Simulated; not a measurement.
# YAlSe3: a trial structure relaxed

Where does this trial cell of YAlSe3 go when cell and atoms are let free?

Method: DFT PBE, scalar-relativistic, plane waves, PAW.

### Step 1. The starting structure

Symmetry: Pm-3m, No. 221, cubic system. Conventional cell: a = 4.811 Å, b = 4.811 Å, c = 4.811 Å, α = 90.00°, β = 90.00°, γ = 90.00°. Y (site symmetry m-3m) has 12 Se at 3.40 Å as nearest neighbours. Al (site symmetry m-3m) is surrounded by 6 Se at 2.41 Å. Se (site symmetry 4/mmm) has 2 Al at 2.41 Å and 4 Y at 3.40 Å as nearest neighbours.

Coordinates:

```cif
data_structure
_symmetry_space_group_name_H-M 'P 1'
_symmetry_Int_Tables_number 1
_cell_length_a 4.8110
_cell_length_b 4.8110
_cell_length_c 4.8110
_cell_angle_alpha 90.000
_cell_angle_beta 90.000
_cell_angle_gamma 90.000
_cell_volume 111.35
loop_
_atom_site_label
_atom_site_type_symbol
_atom_site_fract_x
_atom_site_fract_y
_atom_site_fract_z
_atom_site_occupancy
Y1 Y 0.00000 0.00000 0.00000 1
Al1 Al 0.50000 0.50000 0.50000 1
Se1 Se 0.00000 0.50000 0.50000 1
Se2 Se 0.50000 0.00000 0.50000 1
Se3 Se 0.50000 0.50000 0.00000 1
```

A structure generator made this guess: species swapped into a database cell of CeBPd3 (Pm-3m, No. 221), with Y on the Ce sites, Al on the B sites and Se on the Pd sites. The dimensions are guesses.

### Step 2. A first look at the guess

input.yaml

```yaml
crystal:
  lattice:
    - [4.81095109, 0.0, 0.0]
    - [0.0, 4.81095109, 0.0]
    - [0.0, 0.0, 4.81095109]
  atoms:
    - { symbol: "Y", position: [0.0, 0.0, 0.0] }
    - { symbol: Al, position: [0.5, 0.5, 0.5] }
    - { symbol: Se, position: [0.0, 0.5, 0.5] }
    - { symbol: Se, position: [0.5, 0.0, 0.5] }
    - { symbol: Se, position: [0.5, 0.5, 0.0] }
basis:
  ecutwfc: 420
kpoints:
  mp_grid: { grid: [4, 4, 4] }
hamiltonian:
  xc: pbe
scf:
  occupations: { method: gaussian, width: 0.1 }
  lower_state_search: "off"
output:
  forces: true
  stress: true
  eigenvalues: true
```

Started as:

```
$ dft run input.yaml --threads 1 --pin off --max-ram 2048MiB --backend cpu --events-out ev --progress --plain --runs-dir out
```

Log, shortened:

```text
Warning: RAYON_NUM_THREADS=1 ignored (pool sized by the plan → 1); use --threads N
[...]
Pseudopotentials: kind: paw
Pseudopotential: Y, paw, valence charge 11, recommended cutoff 420 eV (normal), Y.paw
Pseudopotential: Al, paw, valence charge 3, recommended cutoff 420 eV (normal), Al.paw
Pseudopotential: Se, paw, valence charge 16, recommended cutoff 420 eV (normal), Se.paw
Functional definition: PBE
[...]
Crystal: 5 atoms, lattice volume = 111.351 Å³
Basis set: ecut = 420 eV, 2109 PW (Γ), exchange–correlation on 72×72×72 points (8 copies of the dense FFT grid, shifted against one another)
Bands: 38, of which v1, the nominal top of the filled ones, is band 31 counted from 1 (30 counted from 0)
Symmetry: 48 space group operations
Space group: Pm-3m (ITA 221), of the structure as read, at distance tolerance 4.8e-5 Å
k-points: 10 of 64
[...]
SCF iter   1: F=—  HF=-20797.331354 eV  |F-HF|=—  |Δ(HF+E_count)|=         —  Δρ=1.83e-3  dr2=3.41e-3  ethr=1.77e-3  ⟨swp⟩=6.4  Hψ=1480  notcnv=0
[...]
SCF iter   6: F=-20797.330921 eV  HF=-20797.330921 eV  |F-HF|=5.16e-9  |Δ(HF+E_count)|=   6.65e-8  Δρ=3.13e-6  dr2=1.49e-8  ethr=1.61e-10  ⟨swp⟩=7.2  Hψ=1547  notcnv=0
[...]
SCF converged after 6 iterations
Free energy (F): -20797.330921 eV
[...]
E sigma→0 (E₀):  -20797.327345 eV
Entropy (-TS):   -0.007152 eV (-1.430 meV/atom)
Fermi energy:    10.148595 eV
[...]
--- Forces (eV/Å), atoms counted from 1 ---
  atom   1  Y     -0.00000000     0.00000000     0.00000000
  atom   2  Al     0.00000000    -0.00000000     0.00000000
  atom   3  Se     0.00000000    -0.00000000     0.00000000
  atom   4  Se     0.00000000    -0.00000000     0.00000000
  atom   5  Se     0.00000000    -0.00000000    -0.00000000
[...]
--- Stress (GPa, compression-positive) ---
        3.890502       0.000000       0.000000
        0.000000       3.890502       0.000000
       -0.000000       0.000000       3.890502
  P = ⅓ Tr σ = 3.8905 GPa (38.905 kbar)
--- Band table (eV; the first three rows and the last of 10) ---
[...]
```

It took 3.7 s on 1 thread of Arm Neoverse V1, shared host; peak memory 0.36 GiB.

Read-out: pressure 3.9 GPa, largest force 0.00 eV/Å, gap on this mesh none (metal). The relaxation goes to the converged mesh at once.

### Step 3. Full relaxation

input.yaml: that of step 2 with these lines changed.

```diff
@@ -14,3 +14,3 @@
 kpoints:
-  mp_grid: { grid: [4, 4, 4] }
+  mp_grid: { grid: [8, 8, 8] }
 hamiltonian:
@@ -19,3 +19,2 @@
   occupations: { method: gaussian, width: 0.1 }
-  lower_state_search: "off"
 output:
@@ -24 +23,6 @@
   eigenvalues: true
+relax:
+  adjacent_minimum: "off"
+  f_tol: 0.01
+  max_steps: 80
+  cell: { stress_tol: 0.05 }
```

Started as:

```
$ dft run input.yaml --threads 1 --pin off --max-ram 2048MiB --backend cpu --events-out ev --progress --plain --runs-dir out
```

Log, shortened:

```text
Warning: RAYON_NUM_THREADS=1 ignored (pool sized by the plan → 1); use --threads N
[...]
Pseudopotentials: kind: paw
Pseudopotential: Y, paw, valence charge 11, recommended cutoff 420 eV (normal), Y.paw
Pseudopotential: Al, paw, valence charge 3, recommended cutoff 420 eV (normal), Al.paw
Pseudopotential: Se, paw, valence charge 16, recommended cutoff 420 eV (normal), Se.paw
Functional definition: PBE
[...]
Crystal: 5 atoms, lattice volume = 111.351 Å³
Basis set: ecut = 420 eV, 2109 PW (Γ), exchange–correlation on 72×72×72 points (8 copies of the dense FFT grid, shifted against one another)
Bands: 38, of which v1, the nominal top of the filled ones, is band 31 counted from 1 (30 counted from 0)
Symmetry: 48 space group operations
Space group: Pm-3m (ITA 221), of the structure as read, at distance tolerance 4.8e-5 Å
k-points: 35 of 512
[...]
--- Stress (GPa, compression-positive) ---
       -0.012045      -0.000000      -0.000000
       -0.000000      -0.012045       0.000000
       -0.000000       0.000000      -0.012045
  P = ⅓ Tr σ = -0.0120 GPa (-0.120 kbar)
--- Band table (eV; the first three rows and the last of 35) ---
[...]
--- Relaxed structure (2 steps of the walk, 2 accepted, 1 SCFs on fresh bases) ---
  F+E_penalty+E_count = -20797.40930205 eV   max|allowed force component| = 8.415e-31 eV/Å   (the final SCF, on the basis selected at the relaxed cell)
  cell:  # Å, volume = 117.1729 Å³
    - [4.8933820098496925, -8.50619058771029e-34, 3.8518598887744713e-34]
    - [-5.938283995193977e-34, 4.8933820098496925, 0.0]
    - [3.8518598887744713e-34, 0.0, 4.8933820098496925]
  atoms:
    - { symbol: Y, position: [-6.505233790745645e-36, 7.078611769096622e-36, 7.54773920592924e-36] }
    - { symbol: Al, position: [0.5, 0.5, 0.5] }
    - { symbol: Se, position: [-1.3177268447920665e-35, 0.5, 0.5] }
    - { symbol: Se, position: [0.5, 2.0745857762153424e-36, 0.5] }
    - { symbol: Se, position: [0.5, 0.5, -9.1323474370083e-36] }
```

Wall time 32 s (1 thread of Arm Neoverse V1, shared host); peak memory 0.45 GiB.

The steps of the relaxation:

```csv
step,E - E(step 1) (eV/cell),largest force component (eV/Å),pressure (GPa),volume (Å³)
1,0.0000,0.0000,3.87,111.35
2,-0.0665,0.0000,-0.02,117.17
3,-0.0671,0.0000,-0.01,117.17
```

Step 1 is the start. Step 3 repeats the geometry before it on a plane-wave basis chosen anew for that cell, so its energy need not be comparable with the rows above.

|  | before | after | change |
| --- | --- | --- | --- |
| a (Å) | 4.811 | 4.893 | +1.7 % |
| b (Å) | 4.811 | 4.893 | +1.7 % |
| c (Å) | 4.811 | 4.893 | +1.7 % |
| volume (Å³/atom) | 22.27 | 23.43 | +5.2 % |
| shortest distance (Å) | 2.405 | 2.447 | +1.7 % |
| space group (0.01 Å) | Pm-3m | Pm-3m | same |

The run keeps the 48 symmetry operations of the start, so it could not have lowered the symmetry.

### Step 4. Changed: ecutwfc 18.4 Ry, n_extra_bands 2, chi_scale 0.0

input.yaml

```yaml
crystal:
  lattice:
    - [4.8933820098, 0.0, 0.0]
    - [0.0, 4.8933820098, 0.0]
    - [0.0, 0.0, 4.8933820098]
  atoms:
    - { symbol: "Y", position: [0.0, 0.0, 0.0] }
    - { symbol: Al, position: [0.5, 0.5, 0.5] }
    - { symbol: Se, position: [0.0, 0.5, 0.5] }
    - { symbol: Se, position: [0.5, 0.0, 0.5] }
    - { symbol: Se, position: [0.5, 0.5, 0.0] }
basis:
  ecutwfc: "18.4 Ry"
kpoints:
  mp_grid: { grid: [8, 8, 8] }
hamiltonian:
  xc: pbe
scf:
  occupations: { method: gaussian, width: 0.1 }
  n_extra_bands: 2
  initial_density: { chi_scale: 0.0 }
output:
  forces: true
  eigenvalues: true
  stress: true
```

Started as:

```
$ dft run input.yaml --threads 1 --pin off --max-ram 2048MiB --backend cpu --events-out ev --progress --plain --runs-dir out
```

Log, shortened:

```text
Warning: basis.ecutwfc = 250.34475346308957 eV is below the records' recommended 420 eV, and the density's cutoff is lower with it unless basis.ecutrho_ratio is high enough to keep the records' density cutoff: compare with a run at a higher cutoff
Warning: RAYON_NUM_THREADS=1 ignored (pool sized by the plan → 1); use --threads N
scf.n_extra_bands = 2 over 31 filled bands (N_el = 62.0): the run solves 33 bands
[...]
Pseudopotentials: kind: paw
Pseudopotential: Y, paw, valence charge 11, recommended cutoff 420 eV (normal), Y.paw
Pseudopotential: Al, paw, valence charge 3, recommended cutoff 420 eV (normal), Al.paw
Pseudopotential: Se, paw, valence charge 16, recommended cutoff 420 eV (normal), Se.paw
Functional definition: PBE
[...]
Crystal: 5 atoms, lattice volume = 117.173 Å³
Basis set: ecut = 250.34475346308957 eV, 1021 PW (Γ), exchange–correlation on 54×54×54 points (8 copies of the dense FFT grid, shifted against one another)
[...]
Space group: Pm-3m (ITA 221), of the structure as read, at distance tolerance 4.9e-5 Å
k-points: 35 of 512
[...]
SCF iter   1: F=—  HF=-20797.623337 eV  |F-HF|=—  |Δ(HF+E_count)|=         —  Δρ=3.87e-2  dr2=4.62e0  ethr=3.10e-3  ⟨swp⟩=5.6  Hψ=4025  notcnv=0
[...]
SCF iter   9: F=-20796.096105 eV  HF=-20796.096105 eV  |F-HF|=1.16e-8  |Δ(HF+E_count)|=   4.12e-7  Δρ=7.41e-6  dr2=7.59e-8  ethr=1.61e-10  ⟨swp⟩=4.2  Hψ=4858  notcnv=0
[...]
SCF converged after 9 iterations
Free energy (F): -20796.096105 eV
[...]
E sigma→0 (E₀):  -20796.093979 eV
Entropy (-TS):   -0.004254 eV (-0.851 meV/atom)
Fermi energy:    9.341679 eV
[...]
--- Forces (eV/Å), atoms counted from 1 ---
  atom   1  Y      0.00000000     0.00000000    -0.00000000
  atom   2  Al     0.00000000     0.00000000    -0.00000000
  atom   3  Se     0.00000000     0.00000000     0.00000000
  atom   4  Se     0.00000000    -0.00000000     0.00000000
  atom   5  Se     0.00000000    -0.00000000     0.00000000
[...]
--- Stress (GPa, compression-positive) ---
        0.018026       0.000000       0.000000
        0.000000       0.018026       0.000000
        0.000000       0.000000       0.018026
  P = ⅓ Tr σ = 0.0180 GPa (0.180 kbar)
--- Band table (eV; the first three rows and the last of 35) ---
[...]
```

It took 5.2 s on 1 thread of Arm Neoverse V1, shared host; peak memory 0.33 GiB.

```tsv
run	ending	energy change	pressure (GPa)	gap (eV)	force (eV/Å)	cycles	time
step 3	converged	0	0.0	0.00	0.00	-	32 s
variant	converged	+262.6 meV/atom	0.0	0.00	0.00	9	5.2 s
```

Changing the cutoff, band count and start moves the energy by +262.6 meV/atom. The lower cutoff gives the higher energy: the smaller basis describes the state less well. The log warns that the cutoff is under what these potentials recommend, so the shift is basis error. The variant is not converged in its settings.

### Step 5. Results

| quantity | value |
| --- | --- |
| symmetry at the end (tolerance 0.05 Å) | space group Pm-3m (No. 221) |
| conventional cell | a = 4.893 Å, b = 4.893 Å, c = 4.893 Å, α = 90.00°, β = 90.00°, γ = 90.00° |
| volume | 23.43 Å³/atom |
| energy over the elements | -0.80 eV/atom |
| gap on the mesh | none (metal) |

In words: The space group Pm-3m (No. 221) is kept, and the volume per atom grows by 5.2 % from the first guess. A negative formation energy is needed for stability but isn't enough; other structures and compounds were not set against it here. No finished test with a distortion of lower symmetry is shown, so the end may be a saddle point.
